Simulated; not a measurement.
# MoWSe4: a trial structure relaxed, part 4 of 4

Where does this trial cell of MoWSe4 go when cell and atoms are let free?

DFT PBE, scalar-relativistic, plane waves, PAW. The steps go on from the part before.

### Step 5. Variant: mp_grid.shift [0.5, 0.5, 0.5], xc rpbe, ecutwfc left out

The input, input.yaml:

```yaml
crystal:
  lattice:
    - [0.0, 3.8490020556, 3.8490020556]
    - [3.8490020556, 0.0, 3.8490020556]
    - [3.8490020556, 3.8490020556, 0.0]
  atoms:
    - { symbol: Mo, position: [0.5, 0.5, 0.5], spin: 1.54 }
    - { symbol: W, position: [0.25, 0.25, 0.25], spin: -1.19 }
    - { symbol: Se, position: [0.8748989197, 0.3753032408, 0.8748989197] }
    - { symbol: Se, position: [0.8748989197, 0.8748989197, 0.8748989197] }
    - { symbol: Se, position: [0.3753032408, 0.8748989197, 0.8748989197] }
    - { symbol: Se, position: [0.8748989197, 0.8748989197, 0.3753032408] }
kpoints:
  mp_grid: { grid: [8, 8, 8], shift: [0.5, 0.5, 0.5] }
hamiltonian:
  xc: rpbe
scf:
  occupations: { method: gaussian, width: 0.1 }
output:
  forces: true
  eigenvalues: true
  stress: true
magnetization:
  spin_polarized: true
```

Launch:

```
> dft run input.yaml --threads 1 --pin off --max-ram 2560MiB --backend cpu --events-out ev --progress --plain --runs-dir out
```

Output:

```text
Warning: crystal.symmetry: narrowed to the stabiliser of the k-point mesh — unitary ops 24 → 6; excluded 18 operations that carry a point of the 8×8×8 mesh (shift [0.5, 0.5, 0.5]) off the mesh (the run samples exactly the mesh kpoints.mp_grid names, as under crystal.symmetry.detect: false, and its converged state has the mesh's symmetry, not the crystal's; ε∞, the Born charges and the force constants of a linear response (`dielectric:` by the response, `phonons.method: dfpt`) are averaged over those of the crystal's operations that the state keeps within a tolerance, where `mesh_tensors`, `unaveraged_element` or `gamma_mean_max_change_ev_ang2` stands beside them; a row that `dielectric.field_direction` solves alone is averaged likewise, with nothing beside; a Γ-centred mesh of equal divisions is mapped onto itself by every operation and keeps the whole group, as does a half-shifted one under kpoints.further_shifts: images)
Warning: RAYON_NUM_THREADS=1 ignored (pool sized by the plan → 1); use --threads N
Engine: dft, aarch64-unknown-linux-gnu
Pseudopotentials: kind: paw
Pseudopotential: Mo, paw, valence charge 14, recommended cutoff 420 eV (normal), Mo.paw
Pseudopotential: W, paw, valence charge 14, recommended cutoff 420 eV (normal), W.paw
Pseudopotential: Se, paw, valence charge 16, recommended cutoff 420 eV (normal), Se.paw
Functional definition: RPBE
  parameter kappa = 0.804
  parameter beta = 0.06672455060314922
  exchange = rpbe_x(kappa = kappa, mu = beta*pi^2/3)
  correlation = pbe_c(beta = beta)
Crystal: 6 atoms, lattice volume = 114.045 Å³
Basis set: ecut = 420 eV, 2229 PW (Γ), exchange–correlation on 80×80×80 points (8 copies of the dense FFT grid, shifted against one another)
Bands: 57, of which v1, the nominal top of the filled ones, is band 46 counted from 1 (45 counted from 0)
Symmetry: 6 space group operations
k-points: 60 of 512 (time reversal used)
Non-local potential: Mo, projectors of the file, l = 0: 3, l = 1: 2, l = 2: 2, l = 3: 1
Non-local potential: W, projectors of the file, l = 0: 3, l = 1: 2, l = 2: 2, l = 3: 1
Non-local potential: Se, projectors of the file, l = 0: 2, l = 1: 2, l = 2: 3, l = 3: 1
PAW form: soft (Blöchl's): semilocal exchange-correlation on the pseudo side does not see the compensation charge
PAW frozen core: Mo, regenerated for the run's functional, and the local potential with it (the file was generated under x = pbe(κ = 0.804, μ = 0.2195149727645171), c = pbe(β = 0.06672455060314922))
PAW frozen core: W, regenerated for the run's functional, and the local potential with it (the file was generated under x = pbe(κ = 0.804, μ = 0.2195149727645171), c = pbe(β = 0.06672455060314922))
PAW frozen core: Se, regenerated for the run's functional, and the local potential with it (the file was generated under x = pbe(κ = 0.804, μ = 0.2195149727645171), c = pbe(β = 0.06672455060314922))
PAW one-centre angular grid: Mo, 590 points (default); XC on 64 Gauss nodes
PAW one-centre angular grid: W, 590 points (default); XC on 64 Gauss nodes
PAW one-centre angular grid: Se, 590 points (default); XC on 64 Gauss nodes
Initial density: superposition of atomic densities (chi_scale 0.1, normalization cell)
Starting moments: Σ|m| = 2.73 μB on 2 of 6 sites
Initial wavefunctions: pseudopotential atomic-orbital guess
Functional: x = rpbe, c = pbe(β = 0.06672455060314922)
iter 1 solved again at ethr=1.77e-3 eV; its pass at ethr=3.10e-3 eV (dr2=1.63e0 eV) is discarded
SCF iter   1: F=—  HF=-37251.512777 eV  |F-HF|=—  |Δ(HF+E_count)|=         —  Δρ=1.73e-2 (↑1.42e-2 ↓1.73e-2)  dr2=1.63e0  dr2_m=1.39e-2  M=0.504 μB ∫|m|=2.702 μB  β_m=0.30  ethr=1.77e-3  ⟨swp⟩=1.0  Hψ=35929  notcnv=0
Mixer restart at iter 1: flushing history
preconditioner: auto → Kerker (q_TF=auto, 2.632 Å⁻¹)  [metal: Δε(μ)=0.003 eV  Ē_g=7.651 eV  σ=0.100 eV  W_gap=0.02  n_scr=26 (ndim 8)  ℏωp=20.9 eV  f_vac=0.000  D(μ)=6.68/eV (n_scr^D=58)]
spin=Collinear: Kerker preconditioning applied to the charge; magnetization (m = ρ↑ − ρ↓) channel mixes plain (no charge-response kernel on spin).
SCF iter   2: F=—  HF=-37251.452155 eV  |F-HF|=—  |Δ(HF+E_count)|=   6.06e-2  Δρ=1.45e-2 (↑9.45e-3 ↓1.45e-2)  dr2=9.05e-1  dr2_m=2.28e-2  M=0.542 μB ∫|m|=2.940 μB  β_m=0.65  ethr=1.77e-3  ⟨swp⟩=2.0  Hψ=8078  notcnv=0
SCF iter   3: F=—  HF=-37251.383073 eV  |F-HF|=—  |Δ(HF+E_count)|=   6.91e-2  Δρ=8.73e-3 (↑8.73e-3 ↓6.75e-3)  dr2=4.89e-2  dr2_m=5.60e-2  M=0.626 μB ∫|m|=3.903 μB  β_m=0.82  ethr=9.83e-4  ⟨swp⟩=2.1  Hψ=12170  notcnv=0  defer=4
SCF iter   4: F=—  HF=-37251.416524 eV  |F-HF|=—  |Δ(HF+E_count)|=   3.35e-2  Δρ=3.23e-3 (↑3.23e-3 ↓2.46e-3)  dr2=4.39e-3  dr2_m=8.01e-3  M=0.571 μB ∫|m|=4.445 μB  β_m=0.91  ethr=5.31e-5  ⟨swp⟩=2.0  Hψ=12538  notcnv=0  defer=95
SCF iter   5: F=—  HF=-37251.420849 eV  |F-HF|=—  |Δ(HF+E_count)|=   4.32e-3  Δρ=1.72e-3 (↑8.01e-4 ↓1.72e-3)  dr2=4.85e-3  dr2_m=1.41e-3  M=0.491 μB ∫|m|=4.722 μB  β_m=0.96  ethr=4.77e-6  ⟨swp⟩=2.0  Hψ=12825  notcnv=0  defer=105
SCF iter   6: F=—  HF=-37251.423805 eV  |F-HF|=—  |Δ(HF+E_count)|=   2.96e-3  Δρ=9.71e-4 (↑3.06e-4 ↓9.71e-4)  dr2=2.07e-3  dr2_m=3.61e-4  M=0.459 μB ∫|m|=4.807 μB  β_m=0.98  ethr=4.77e-6  ⟨swp⟩=2.0  Hψ=10674  notcnv=0  defer=102
SCF iter   7: F=—  HF=-37251.423977 eV  |F-HF|=—  |Δ(HF+E_count)|=   1.72e-4  Δρ=2.67e-4 (↑2.67e-4 ↓1.85e-4)  dr2=5.27e-4  dr2_m=1.10e-5  M=0.450 μB ∫|m|=4.860 μB  β_m=0.78  ethr=2.25e-6  ⟨swp⟩=2.0  Hψ=12150  notcnv=0  defer=104
SCF iter   8: F=—  HF=-37251.423731 eV  |F-HF|=—  |Δ(HF+E_count)|=   2.46e-4  Δρ=1.77e-4 (↑1.77e-4 ↓1.49e-4)  dr2=2.48e-4  dr2_m=6.25e-6  M=0.447 μB ∫|m|=4.869 μB  β_m=0.89  ethr=5.73e-7  ⟨swp⟩=2.0  Hψ=12103  notcnv=0  defer=102
SCF iter   9: F=—  HF=-37251.423804 eV  |F-HF|=—  |Δ(HF+E_count)|=   7.30e-5  Δρ=8.80e-5 (↑8.80e-5 ↓5.20e-5)  dr2=9.62e-6  dr2_m=3.94e-6  M=0.446 μB ∫|m|=4.871 μB  β_m=0.94  ethr=2.69e-7  ⟨swp⟩=2.0  Hψ=8989  notcnv=0  defer=104
SCF iter  10: F=—  HF=-37251.423813 eV  |F-HF|=—  |Δ(HF+E_count)|=   9.19e-6  Δρ=2.21e-5 (↑2.21e-5 ↓1.84e-5)  dr2=1.66e-6  dr2_m=2.20e-7  M=0.444 μB ∫|m|=4.877 μB  β_m=0.97  ethr=1.05e-8  ⟨swp⟩=2.0  Hψ=12252  notcnv=0  defer=106
SCF iter  11: F=—  HF=-37251.423813 eV  |F-HF|=—  |Δ(HF+E_count)|=   2.71e-7  Δρ=6.76e-6 (↑4.03e-6 ↓6.76e-6)  dr2=1.78e-7  dr2_m=1.28e-8  M=0.443 μB ∫|m|=4.878 μB  β_m=0.98  ethr=1.80e-9  ⟨swp⟩=2.0  Hψ=9558  notcnv=0  defer=106
SCF iter  12: F=—  HF=-37251.423813 eV  |F-HF|=—  |Δ(HF+E_count)|=   2.76e-8  Δρ=1.92e-6 (↑1.14e-6 ↓1.92e-6)  dr2=2.17e-8  dr2_m=6.06e-10  M=0.443 μB ∫|m|=4.879 μB  β_m=0.87  ethr=1.93e-10  ⟨swp⟩=2.0  Hψ=12060  notcnv=0  defer=106
SCF iter  13: F=-37251.423813 eV  HF=-37251.423813 eV  |F-HF|=5.02e-8  |Δ(HF+E_count)|=   1.08e-9  Δρ=2.26e-6 (↑2.12e-6 ↓2.26e-6)  dr2=5.46e-8  dr2_m=8.63e-10  M=0.443 μB ∫|m|=4.879 μB  ethr=2.36e-11  ⟨swp⟩=6.3  Hψ=26426  notcnv=0
SCF 1 converged in 13 iterations: F = -37251.423813 eV  dr2 = 5.46e-8
SCF converged after 13 iterations
Magnetization: 0.4433 μB (46.2217 up, 45.7783 down)
Absolute magnetization: 4.8797 μB (∫|ρ↑−ρ↓|, with the PAW one-centre terms)
Spin contamination: 1.8784 ħ² per cell (⟨S²⟩ above its minimum at these occupations)
Per-site moments (μB) at R_I (Å): [(2.358122732835253, 1.3163656992710753), (-1.8299014872668276, 1.3165592532581532), (-0.005646978314405805, 1.1217750261553692), (-0.004667629927098921, 1.1217750261553692), (-0.005646978314405972, 1.1217750261553692), (-0.005646978314405884, 1.1217750261553692)]
Free energy (F): -37251.423813 eV
Harris-Foulkes:  -37251.423813 eV  (|F-HF|=5.02e-8)
Internal energy: -37251.395781 eV  (E = F + TS)
E sigma→0 (E₀):  -37251.409797 eV
Entropy (-TS):   -0.028032 eV (-4.672 meV/atom)
Fermi energy:    14.943092 eV
--- Per-component energies (eV) ---
  E_band       = -1517.848445
  E_kinetic    = 1355.910595
  E_local      = -10046.583834  (includes V_loc(G=0)·N_el)
  E_nonlocal   = -2231.176607
  E_hartree    = 4826.734869
  E_xc         = -863.386334
  E_vxc        = -853.673705  (∫ρ·V_xc dr)
  E_paw        = -19456.770542  (= ΣΔE_a)
  E_vpaw       = 604.207311  (= ΣTr[D̂ρ^β])
  E_aug_tail   = -0.002366  (compensation charges beyond the density's cutoff)
  E_ewald      = -10834.914510
  E_core_change = -1.207053  (= ΣΔE_core)
  E_smearing   = -0.028032  (= −TS)
  E_closure    = -0.000000  (closes the sum)
  Σ components = -37251.423813   (vs F -37251.423813, Δ=0.00e0)
--- Forces (eV/Å), atoms counted from 1 ---
  atom   1  Mo    -0.00105788    -0.00105788    -0.00105788
  atom   2  W      0.00214969     0.00214969     0.00214969
  atom   3  Se    -0.00357789     0.00388925    -0.00357789
  atom   4  Se     0.00217495     0.00217495     0.00217495
  atom   5  Se     0.00388925    -0.00357789    -0.00357789
  atom   6  Se    -0.00357789    -0.00357789     0.00388925
  max |Σ_I F_I| component: 2.15e-7 eV/Å
--- Stress (GPa, compression-positive) ---
        3.280034      -0.134120      -0.134120
       -0.134120       3.280034      -0.134120
       -0.134120      -0.134120       3.280034
  P = ⅓ Tr σ = 3.2800 GPa (32.800 kbar)
--- Band table (eV; the first three rows and the last of 120) ---
  k-point 0 ↑: bands = ["-59.1629", "-46.8304", "-34.3256", "-34.3089", "-34.3089", "-34.3088", "-34.3040", "-34.3040", "-34.2827", "-34.2827", "-34.2827", "-34.2679", "-34.2674", "-34.2674", "-34.2522", "-34.2515", "-34.2515", "-34.2464", "-34.2464", "-34.2406", "-34.2401", "-34.2401", "-23.1877", "-23.1877", "-23.1873", "-20.9903", "-20.9889", "-20.9889", "-2.5602", "1.9985", "2.0942", "2.0942", "5.5527", "7.9645", "7.9941", "7.9941", "9.1018", "9.1018", "12.4862", "13.6369", "13.6369", "13.6570", "14.8405", "14.8405", "15.9677", "15.9858", "15.9858", "16.1796", "16.2244", "16.2244", "16.7949", "16.7949", "17.2170", "17.4637", "17.4637", "17.8949", "18.0132"]
  k-point 1 ↑: bands = ["-59.1629", "-46.8304", "-34.3244", "-34.3085", "-34.3080", "-34.3079", "-34.3034", "-34.3024", "-34.2845", "-34.2829", "-34.2827", "-34.2690", "-34.2689", "-34.2674", "-34.2520", "-34.2514", "-34.2512", "-34.2466", "-34.2464", "-34.2411", "-34.2409", "-34.2401", "-23.1878", "-23.1878", "-23.1874", "-20.9904", "-20.9890", "-20.9889", "-2.4520", "1.5560", "2.0431", "2.0640", "6.0159", "7.9556", "8.1033", "8.2449", "9.2296", "9.2570", "12.9201", "13.4596", "13.4597", "13.5655", "14.6495", "14.6835", "15.0651", "15.6025", "15.6801", "16.0645", "16.2776", "16.2897", "16.5394", "16.5472", "16.9216", "17.4886", "17.8217", "17.8990", "18.2811"]
  k-point 2 ↑: bands = ["-59.1629", "-46.8304", "-34.3219", "-34.3073", "-34.3068", "-34.3067", "-34.3006", "-34.2984", "-34.2886", "-34.2836", "-34.2831", "-34.2723", "-34.2719", "-34.2674", "-34.2517", "-34.2510", "-34.2503", "-34.2469", "-34.2466", "-34.2424", "-34.2422", "-34.2401", "-23.1880", "-23.1879", "-23.1875", "-20.9904", "-20.9893", "-20.9889", "-2.2008", "0.8197", "1.9677", "1.9983", "6.5482", "8.2911", "8.3677", "8.6551", "9.5855", "9.7312", "12.7159", "12.9728", "13.1492", "13.8618", "14.2127", "14.3962", "14.5547", "14.9583", "15.0579", "15.6380", "16.0058", "16.1332", "16.2145", "16.5528", "16.5906", "17.5452", "17.7821", "17.8645", "19.3197"]
  k-point 59 ↓: bands = ["-59.9385", "-45.3319", "-34.3204", "-34.3083", "-34.3070", "-34.3025", "-34.2998", "-34.2939", "-34.2918", "-34.2870", "-34.2868", "-34.2793", "-34.2782", "-34.2700", "-34.2522", "-34.2497", "-34.2494", "-34.2462", "-34.2458", "-34.2451", "-34.2446", "-34.2412", "-24.2719", "-24.2681", "-24.2681", "-19.3081", "-19.3063", "-19.3062", "-1.7107", "-0.1212", "1.8258", "1.8979", "6.8955", "8.5964", "8.7936", "9.9858", "10.6381", "10.6909", "11.6305", "11.6663", "12.2251", "12.9314", "14.0421", "14.2086", "14.5516", "14.8659", "15.0422", "15.7080", "15.8715", "15.9460", "16.4349", "16.6017", "16.7316", "17.6067", "17.9393", "18.3710", "19.9141"]
```

Run time: 2.2 min. Hardware: 1 thread of Arm Neoverse V2, shared host; peak memory 0.79 GiB.

```csv
run,ending,energy change,pressure (GPa),gap (eV),abs. moment (μB),force (eV/Å),cycles,time
step 4,converged,-,0.0,0.00,4.18,0.00,-,3.9 min
variant,converged,not comparable,3.3,0.00,4.88,0.01,13,2.2 min
```

After a change of functional the difference of the totals has no physical meaning; the pressure goes from 0.0 to 3.3 GPa and the absolute moment goes from 4.18 to 4.88 μB. The k-point mesh changed too.

### Step 6. What came out

What follows sums up all 4 parts. Changes of volume or cell count from the first structure of part 1.

```
                              quantity                                                                      value
symmetry at the end (tolerance 0.05 Å)                                                space group F-43m (No. 216)
                     conventional cell  a = 7.698 Å, b = 7.698 Å, c = 7.698 Å, α = 90.00°, β = 90.00°, γ = 90.00°
                                volume                                                              19.01 Å³/atom
              energy over the elements                                                              +1.57 eV/atom
                       gap on the mesh                                                               none (metal)
                          total moment                                                               0.56 μB/cell
```

In words: The space group F-43m (No. 216) is kept, and the volume per atom shrinks by 25.6 % from the first guess. The formation energy is positive, so the separate elements lie lower. No finished test with a distortion of lower symmetry is shown, so the end may be a saddle point. The runs treat W without spin-orbit coupling. Other magnetic orders were not searched.
